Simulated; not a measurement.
What does this script print? It uses the Python package of the program (0.2.0).

`torsion.py`:
```python
# -*- coding: utf-8 -*-
"""Rigid torsion scan of CH7FGe2Se."""

from dataclasses import dataclass
import logging
import sys

import dft as az
from ase import Atoms

logging.basicConfig(stream=sys.stdout, format="[%(levelname)s] %(message)s")
log = logging.getLogger("ch7fge2se")
log.setLevel(logging.INFO)


@dataclass(frozen=True)
class Options:
    basis_set: str = "def2-SVP"
    xc: str = "r2scan0"
    fmax: float = 0.02


cfg = Options()


def main():
    atoms = Atoms(["C", "Ge", "Se", "Ge", "F", "H", "H", "H", "H", "H", "H", "H"], positions=[
        (-2.5156, -0.1465, 0.3485),
        (-0.6599, -0.2996, -0.2097),
        (0.6765, 1.1013, 1.1307),
        (2.5992, 0.4223, -0.0476),
        (4.0076, 1.2415, 0.6073),
        (-3.1465, -0.8059, -0.2821),
        (-2.6075, -0.4512, 1.4112),
        (-2.8495, 0.9053, 0.2347),
        (-0.5293, 0.1276, -1.6939),
        (-0.1912, -1.7682, -0.0496),
        (2.4391, 0.784, -1.5464),
        (2.777, -1.1107, 0.0969),
    ])

    # start the scan from a relaxed geometry
    first = az.Crystal.molecule_from_ase(atoms).calculation()
    first = first.basis(gaussian=cfg.basis_set).functional(cfg.xc)
    first = first.relax(force_tolerance=cfg.fmax, max_steps=80)
    atoms.positions = first.run(threads=1).report["positions_ang"]

    start = atoms.get_dihedral(2, 1, 0, 5)
    energies = {}
    for turn in range(0, 121, 20):
        turned = atoms.copy()
        turned.set_dihedral(2, 1, 0, 5, start + turn, indices=[0, 5, 6, 7])
        job = (
            az.Crystal.molecule_from_ase(turned).calculation()
            .basis(gaussian=cfg.basis_set)
            .functional(cfg.xc)
        )
        energies[round((start + turn) % 360)] = job.run(threads=1).report["free_energy_ev"]
    floor = min(energies.values())
    log.info("dihedral Se2-Ge1-C0-H5 (deg)   E - E(min) (kcal/mol)")
    for angle, e in sorted(energies.items()):
        log.info(f"{angle:8d} {23.060548 * (e - floor):14.3f}  " + "#" * int(30 * (e - floor) / max(max(energies.values()) - floor, 1e-9)))


if __name__ == "__main__":
    main()
```

```console
$ python torsion.py
[INFO] dihedral Se2-Ge1-C0-H5 (deg)   E - E(min) (kcal/mol)
[INFO]      180          0.000
[INFO]      200          0.299  #######
[INFO]      220          0.905  ######################
[INFO]      240          1.213  ##############################
[INFO]      260          0.908  ######################
[INFO]      280          0.303  #######
[INFO]      300          0.004
```

The scan is rigid and the energies are electronic, in a modest basis. With rigid groups the curve can differ much from the relaxed path, the start wasn't checked as a minimum of this torsion, and equivalent turns needn't return to the same energy. Finished in 6.3 min on 1 thread of Arm Neoverse V2 (shared host), peak memory 0.65 GiB.
